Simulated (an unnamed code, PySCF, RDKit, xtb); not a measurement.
# Solving [GaH2TeCl2]+, step by step, part 2 of 2

Only the formula [GaH2TeCl2]+ is given (charge +1). Aim: find the structure of lowest free energy at 298.15 K, then its properties.

xtb, the unnamed code and PySCF; isolated molecules. The steps go on from the part before.

## Step 12: Putting it together

Energies in kcal/mol from c637a; G adds the thermal terms to the CCSD(T)/def2-SVP + MP2/def2-TZVPP - MP2/def2-SVP energy.

| label | SMILES | spin | PBE0-D3(BJ)/def2-SVP | HF/def2-SVP | MP2/def2-SVP | CCSD(T)/def2-SVP + MP2/def2-TZVPP - MP2/def2-SVP | G | share at equilibrium | T1 |
| --- | --- | --- | --- | --- | --- | --- | --- | --- | --- |
| c637a | [Cl][Ga]([Cl])[TeH2+] | singlet | 0.0 | 0.0 | 0.0 | 0.0 | 0.0 | 100.0 % | 0.011 |
| c543a | [Cl][GaH]1[Cl][TeH]1 ‡ | singlet | 28.3 | 34.3 | 33.1 | 27.8 | 28.1 | < 0.1 % | 0.012 |
| c982 | [Cl][GaH]1[Cl][TeH]1 ‡ | singlet | 28.3 | 34.2 | 32.9 | 27.7 | 28.1 | < 0.1 % | 0.012 |

‡ marks the bonded skeleton alone, with all bonds drawn single: no Lewis structure was assigned that passes a check against the bond lengths.

Lowest found: c637a, `[Cl][Ga]([Cl])[TeH2+]`, a singlet of point group Cs. Bond lengths: Cl1–Ga3 2.092 Å, Cl2–Ga3 2.092 Å, Ga3–Te4 2.688 Å, Te4–H5 1.667 Å, Te4–H6 1.667 Å. Angles: Cl1–Ga3–Cl2 135.2°, Cl1–Ga3–Te4 112.4°, Cl2–Ga3–Te4 112.4°, Ga3–Te4–H5 91.7°, Ga3–Te4–H6 91.8°, H5–Te4–H6 91.6°.

```xyz
6

Cl   -1.2392   -0.8114    0.9132
Cl    0.7859    1.2325   -1.6716
Ga   -0.5509   -0.2157   -0.9704
Te   -1.5821   -1.7055   -2.9561
H    -3.1111   -1.6149   -2.2976
H    -1.8566   -0.3562   -3.8960
```

## Step 13: Density, orbitals and dipole (PBE0/def2-TZVPD)

input.yaml reads:

```yaml
crystal:
  periodic: [false, false, false]
  atoms:
    - {symbol: Cl, position_ang: [-1.239208, -0.811412, 0.913171]}
    - {symbol: Cl, position_ang: [0.785916, 1.232512, -1.671649]}
    - {symbol: Ga, position_ang: [-0.550949, -0.215713, -0.970424]}
    - {symbol: Te, position_ang: [-1.582104, -1.705533, -2.956056]}
    - {symbol: H, position_ang: [-3.111077, -1.614920, -2.297561]}
    - {symbol: H, position_ang: [-1.856551, -0.356221, -3.896022]}
basis:
  gaussian:
    orbitals: def2-TZVPD
total_charge: 1
hamiltonian:
  xc: pbe0
output: {forces: true, orbitals: {seedname: orbitals}}
```

Command:

```sh
$ dft run input.yaml --threads 2 --pin off --max-ram 4350MiB --events-out events.jsonl --progress --plain --runs-dir runs
```

The program printed, cut to the lines that bear on the results:

```text
Warning: RAYON_NUM_THREADS=2 ignored (pool sized by the plan → 2); use --threads N
Functional definition: PBE0
  name "PBE0"
[...]
1619 factors; their error is unknown
[...]
mean field -84730.89684238 eV, -3113.8030262930 hartree, gradient 4.7e-5 eV, S^2 0.000000; 0 other end points of the search recorded, 0 dependent functions left out
[...]
reference -84730.89689148 eV, -3113.8030280973 hartree; 45, 45 occupied and 178, 178 virtual orbitals, 1619 factors
Total energy: -84730.89689148 eV, -3113.8030280973 hartree
Atom 0 at    -1.239208    -0.811412     0.913171 Å, force     0.069840     0.058357    -0.180441 eV/Å
Atom 1 at     0.785916     1.232512    -1.671649 Å, force    -0.126204    -0.139460     0.070890 eV/Å
Atom 2 at    -0.550949    -0.215713    -0.970424 Å, force     0.073363     0.110956     0.144928 eV/Å
Atom 3 at    -1.582104    -1.705533    -2.956056 Å, force    -0.126926     0.053911    -0.055444 eV/Å
Atom 4 at    -3.111077    -1.614920    -2.297561 Å, force     0.093924    -0.003097    -0.040392 eV/Å
Atom 5 at    -1.856551    -0.356221    -3.896022 Å, force     0.016004    -0.080667     0.060458 eV/Å
Dipole moment:    -0.423735    -0.334530    -0.597050 e Å
```

Wall time 9 s (2 threads of Intel Xeon Platinum 8375C at 2.90GHz (Ice Lake), shared host); peak memory 0.88 GiB.

## Step 14: Frequencies after a tight-binding relaxation (GFN2-xTB)

start.xyz reads:

```xyz
6
c637a
Cl    -1.239208    -0.811412     0.913171
Cl     0.785916     1.232512    -1.671649
Ga    -0.550949    -0.215713    -0.970424
Te    -1.582104    -1.705533    -2.956056
H     -3.111077    -1.614920    -2.297561
H     -1.856551    -0.356221    -3.896022
```

Command:

```sh
$ xtb start.xyz --gfn 2 --ohess tight --chrg 1
```

The program printed, cut to the lines that bear on the results:

```text
* xtb version 6.7.1
[...]
          :  # basis functions                  42          :
[...]
          :  # electrons                        24          :
[...]
          :  Hamiltonian                  GFN2-xTB          :
[...]
          :  net charge                          1          :
          :  unpaired electrons                  0          :
[...]
   *** convergence criteria satisfied after 16 iterations ***
[...]
   *** GEOMETRY OPTIMIZATION CONVERGED AFTER 10 ITERATIONS ***
[...]
   *** convergence criteria satisfied after 3 iterations ***
[...]
         ::                     SUMMARY                     ::
         :::::::::::::::::::::::::::::::::::::::::::::::::::::
         :: total energy             -14.102519228697 Eh    ::
         :: gradient norm              0.000024661674 Eh/a0 ::
         :: HOMO-LUMO gap              3.375808151757 eV    ::
         ::.................................................::
         :: SCC energy               -14.123915929813 Eh    ::
         :: -> isotropic ES            0.117378062596 Eh    ::
         :: -> anisotropic ES         -0.006408504008 Eh    ::
         :: -> anisotropic XC         -0.006214457909 Eh    ::
         :: -> dispersion             -0.005019389284 Eh    ::
         :: repulsion energy           0.021396701115 Eh    ::
         :: add. restraining           0.000000000000 Eh    ::
         :: total charge               1.000000000000 e     ::
         :::::::::::::::::::::::::::::::::::::::::::::::::::::
[...]
        12        2.0000           -0.6167532             -16.7827 (HOMO)
        13                         -0.4926940             -13.4069 (LUMO)
[...]
     #   Z          covCN         q      C6AA      α(0)
     1  17 Cl       0.793     0.141    94.938    14.905
     2  17 Cl       0.793     0.141    94.938    14.905
     3  31 Ga       2.399     0.145   215.049    32.886
     4  52 Te       2.720     0.157   409.067    37.381
     5   1 H        0.954     0.207     1.060     1.609
     6   1 H        0.954     0.207     1.060     1.609
[...]
          | TOTAL ENERGY              -14.102519228777 Eh   |
          | TOTAL ENTHALPY            -14.078337724275 Eh   |
          | TOTAL FREE ENERGY         -14.123686873785 Eh   |
          | GRADIENT NORM               0.000024983888 Eh/α |
[...]
```

## Step 15: Electronic excitations (TD-CAM-B3LYP/def2-SVPD)

An in-house driver calls PySCF's response routines at TD-CAM-B3LYP/def2-SVPD; it has no typed input.

The program printed:

```text
coarse grid: 33024 points
cycle   1  E = -3112.0597755102  dE = -2.647e+01  |g| = 2.815e+00  |ddm| = 1.150e+01
cycle   2  E = -3110.2518862162  dE =  1.808e+00  |g| = 2.963e+00  |ddm| = 1.158e+01
cycle   3  E = -3113.7052533667  dE = -3.453e+00  |g| = 7.406e-01  |ddm| = 5.817e+00
cycle   4  E = -3113.8989879790  dE = -1.937e-01  |g| = 2.858e-01  |ddm| = 1.566e+00
cycle   5  E = -3113.9111999596  dE = -1.221e-02  |g| = 1.126e-01  |ddm| = 4.514e-01
cycle   6  E = -3113.9134306225  dE = -2.231e-03  |g| = 2.193e-02  |ddm| = 1.324e-01
cycle   7  E = -3113.9135696463  dE = -1.390e-04  |g| = 5.230e-03  |ddm| = 4.605e-02
cycle   8  E = -3113.9135832430  dE = -1.360e-05  |g| = 1.769e-03  |ddm| = 1.508e-02
cycle   9  E = -3113.9135844573  dE = -1.214e-06  |g| = 5.120e-04  |ddm| = 3.891e-03
final grid: 61576 points
cycle  10  E = -3113.9135610761  dE = -1.051e-07  |g| = 4.395e-04  |ddm| = 1.660e-03
cycle  11  E = -3113.9135610837  dE = -7.560e-09  |g| = 4.786e-04  |ddm| = 1.477e-03
cycle  12  E = -3113.9135611442  dE = -6.057e-08  |g| = 7.687e-05  |ddm| = 6.992e-04
cycle  13  E = -3113.9135611452  dE = -1.010e-09  |g| = 1.558e-05  |ddm| = 7.268e-05
cycle  14  E = -3113.9135611455  dE = -2.810e-10  |g| = 5.352e-06  |ddm| = 7.517e-05
converged SCF energy = -3113.9135611455

Static polarisability (au): isotropic 87.661, principal 63.381 93.557 106.045

Singlet excitations
state   eV       nm        f      main configurations
  1   5.6329    220.1   0.22812   H->L 0.83
  2   5.6344    220.0   0.00432   H-1->L 0.87
  3   5.6638    218.9   0.00146   H-2->L 0.89
  4   5.8536    211.8   0.03030   H->L+1 0.90
  5   5.8868    210.6   0.00016   H->L+2 0.85, H-4->L+2 0.09
  6   6.2004    200.0   0.01903   H-3->L 0.93
  7   6.2121    199.6   0.00010   H-1->L+1 0.92
  8   6.5198    190.2   0.02007   H-2->L+1 0.81, H-5->L 0.10

Triplet excitations (Tamm-Dancoff, eV): 4.5624 5.2781 5.3282
```

The roots found:

| excited state | energy (eV) | strength |
| --- | --- | --- |
| 1 | 5.633 | 0.2281 |
| 2 | 5.634 | 0.0043 |
| 3 | 5.664 | 0.0015 |
| 4 | 5.854 | 0.0303 |
| 5 | 5.887 | 0.0002 |
| 6 | 6.200 | 0.0190 |
| 7 | 6.212 | 0.0001 |
| 8 | 6.520 | 0.0201 |

## Step 16: One electron fewer at the same geometry (PBE0/def2-TZVPD)

input.yaml, as its differences from that of step 13:

```diff
@@ -1 +1,4 @@
+basis:
+  gaussian:
+    orbitals: def2-TZVPD
 crystal:
@@ -9,8 +12,7 @@
     - {symbol: H, position_ang: [-1.856551, -0.356221, -3.896022]}
-basis:
-  gaussian:
-    orbitals: def2-TZVPD
-total_charge: 1
+total_charge: 2
+magnetization:
+  spin_polarized: true
+  initial_magnetization: 1
 hamiltonian:
   xc: pbe0
-output: {forces: true, orbitals: {seedname: orbitals}}
```

Command:

```sh
$ dft run input.yaml --threads 2 --pin off --max-ram 4350MiB --events-out events.jsonl --progress --plain --runs-dir runs
```

The program printed:

```text
Warning: RAYON_NUM_THREADS=2 ignored (pool sized by the plan → 2); use --threads N
Functional definition: PBE0
  name "PBE0"
  parameter a = 0.25
  parameter kappa = 0.804
  parameter beta = 0.06672455060314922
  exchange = (1 - a)*pbe_x(kappa = kappa, mu = beta*pi^2/3) + a*exact_x
  correlation = pbe_c(beta = beta)
1619 factors; their error is unknown
mean field evaluation 1: about -84706.0914 eV, gradient 4.0e1 eV
mean field evaluation 2: about -84583.5393 eV, gradient 1.2e2 eV
mean field evaluation 4: about -84714.5870 eV, gradient 1.1e1 eV
mean field evaluation 8: about -84715.2068 eV, gradient 3.5e-1 eV
mean field evaluation 16: about -84715.5822 eV, gradient 3.4e-3 eV
mean field evaluation 32: about -84715.4634 eV, gradient 7.6e-1 eV
mean field -84715.58222771 eV, -3113.2402245841 hartree, gradient 1.8e-5 eV, S^2 0.761917; 6 other end points of the search recorded, 0 dependent functions left out
reference -84715.58226862 eV, -3113.2402260876 hartree; 45, 44 occupied and 178, 179 virtual orbitals, 1619 factors
Total energy: -84715.58226862 eV, -3113.2402260876 hartree
```

Wall time 26 s (2 threads of Intel Xeon Platinum 8375C at 2.90GHz (Ice Lake), shared host); peak memory 1.1 GiB.

Difference from the parent: 15.31 eV.

## Step 17: One electron more at the same geometry (PBE0/def2-TZVPD)

input.yaml, as its differences from that of step 16:

```diff
@@ -1,4 +1 @@
-basis:
-  gaussian:
-    orbitals: def2-TZVPD
 crystal:
@@ -12,3 +9,7 @@
     - {symbol: H, position_ang: [-1.856551, -0.356221, -3.896022]}
-total_charge: 2
+basis:
+  gaussian:
+    orbitals: def2-TZVPD
+hamiltonian:
+  xc: {name: PBE0}
 magnetization:
@@ -16,3 +17,4 @@
   initial_magnetization: 1
-hamiltonian:
-  xc: pbe0
+total_charge: 0
+scf:
+  lower_state_search: "off"
```

Command:

```sh
$ dft run input.yaml --threads 2 --pin off --max-ram 4350MiB --events-out events.jsonl --progress --plain --runs-dir runs
```

The program printed, cut to the lines that bear on the results:

```text
Warning: RAYON_NUM_THREADS=2 ignored (pool sized by the plan → 2); use --threads N
Functional definition: PBE0
  name "PBE0"
[...]
1619 factors; their error is unknown
[...]
mean field -84736.34251420 eV, -3114.0031510411 hartree, gradient 4.4e-6 eV, S^2 0.754794; 0 other end points of the search recorded, 0 dependent functions left out
reference -84736.34257798 eV, -3114.0031533850 hartree; 46, 45 occupied and 177, 178 virtual orbitals, 1619 factors
Total energy: -84736.34257798 eV, -3114.0031533850 hartree
Checks for a lower state left out: stability, starts, cluster_reference, orbital_swaps, neighbouring_geometries, increment
```

Wall time 11 s (2 threads of Intel Xeon Platinum 8375C at 2.90GHz (Ice Lake), shared host); peak memory 0.95 GiB.

Parent less the species with the added electron: 5.45 eV.

## Step 18: The triplet at the same geometry (PBE0/def2-TZVPD)

input.yaml reads:

```yaml
crystal:
  periodic: [false, false, false]
  atoms:
    - symbol: Cl
      position_ang: [-1.239208, -0.811412, 0.913171]
    - symbol: Cl
      position_ang: [0.785916, 1.232512, -1.671649]
    - symbol: Ga
      position_ang: [-0.550949, -0.215713, -0.970424]
    - symbol: Te
      position_ang: [-1.582104, -1.705533, -2.956056]
    - symbol: H
      position_ang: [-3.111077, -1.614920, -2.297561]
    - symbol: H
      position_ang: [-1.856551, -0.356221, -3.896022]
basis:
  gaussian: {orbitals: def2-TZVPD}
total_charge: 1
magnetization: {spin_polarized: true, initial_magnetization: 2}
hamiltonian: {xc: pbe0}
```

Command:

```sh
$ dft run input.yaml --threads 2 --pin off --max-ram 4350MiB --events-out events.jsonl --progress --plain --runs-dir runs
```

The program printed:

```text
Warning: RAYON_NUM_THREADS=2 ignored (pool sized by the plan → 2); use --threads N
Functional definition: PBE0
  name "PBE0"
  parameter a = 0.25
  parameter kappa = 0.804
  parameter beta = 0.06672455060314922
  exchange = (1 - a)*pbe_x(kappa = kappa, mu = beta*pi^2/3) + a*exact_x
  correlation = pbe_c(beta = beta)
1619 factors; their error is unknown
mean field evaluation 1: about -84720.3530 eV, gradient 3.1e1 eV
mean field evaluation 2: about -84693.4275 eV, gradient 6.9e1 eV
mean field evaluation 4: about -84725.6465 eV, gradient 8.5e0 eV
mean field evaluation 8: about -84726.0353 eV, gradient 1.7e-1 eV
mean field evaluation 16: about -84726.4109 eV, gradient 8.8e-3 eV
mean field evaluation 32: about -84726.4109 eV, gradient 1.6e-5 eV
mean field -84726.41087240 eV, -3113.6381699366 hartree, gradient 1.6e-5 eV, S^2 2.007501; 6 other end points of the search recorded, 0 dependent functions left out
reference -84726.41092903 eV, -3113.6381720178 hartree; 46, 44 occupied and 177, 179 virtual orbitals, 1619 factors
Total energy: -84726.41092903 eV, -3113.6381720178 hartree
```

Wall time 29 s (2 threads of Intel Xeon Platinum 8375C at 2.90GHz (Ice Lake), shared host); peak memory 1.1 GiB.

It lies 4.49 eV above the singlet.

## Step 19: Summary of results

This closing draws on all 2 parts.

| quantity | value |
| --- | --- |
| lowest structure found | [Cl][Ga]([Cl])[TeH2+], singlet, Cs |
| next finalist | [Cl][GaH]1[Cl][TeH]1 ‡, singlet, 28.1 kcal/mol higher in G |
| share at equilibrium, among the finalists | 100.0 % |
| funnel | 10 starts, 9 minima at GFN2-xTB, 9 screening runs, 3 relaxed, 3 ranked |
| harmonic wavenumbers, lowest and highest (PBE0-D3(BJ)/def2-SVP) | 44 and 2162 cm⁻¹ |
| rotational constants, same geometry | 0.06227, 0.02518, 0.01803 cm⁻¹ |
| HOMO energy (PBE0/def2-TZVPD) | -13.47 eV |
| LUMO energy (PBE0/def2-TZVPD) | -7.16 eV |
| HOMO–LUMO gap (PBE0/def2-TZVPD) | 6.31 eV |
| lowest excitation (TD-CAM-B3LYP/def2-SVPD) | 5.63 eV (f = 0.228) |
| lowest triplet excitation, same level, Tamm-Dancoff | 4.56 eV |
| vertical ionisation energy | 15.31 eV |
| vertical recombination energy (electron added) | 5.45 eV |
| vertical triplet less singlet | +4.49 eV |

In words: `[Cl][Ga]([Cl])[TeH2+]` comes out lowest. The margin of 28.1 kcal/mol over the next finalist is beyond the usual error of the last level; it says nothing of structures that weren't ranked. PBE0-D3(BJ)/def2-SVP, HF/def2-SVP and MP2/def2-SVP already put its bonding pattern lowest among the structures in one piece. Spin-orbit coupling, which matters for elements this heavy, is left out. One minimum inside the window was never screened. Lowest found is not proven lowest: the search is finite, and each finalist counts with one conformer. Patterns outside the rules of the enumeration were met only by chance.

‡ marks the bonded skeleton alone, with all bonds drawn single: no Lewis structure was assigned that passes a check against the bond lengths.
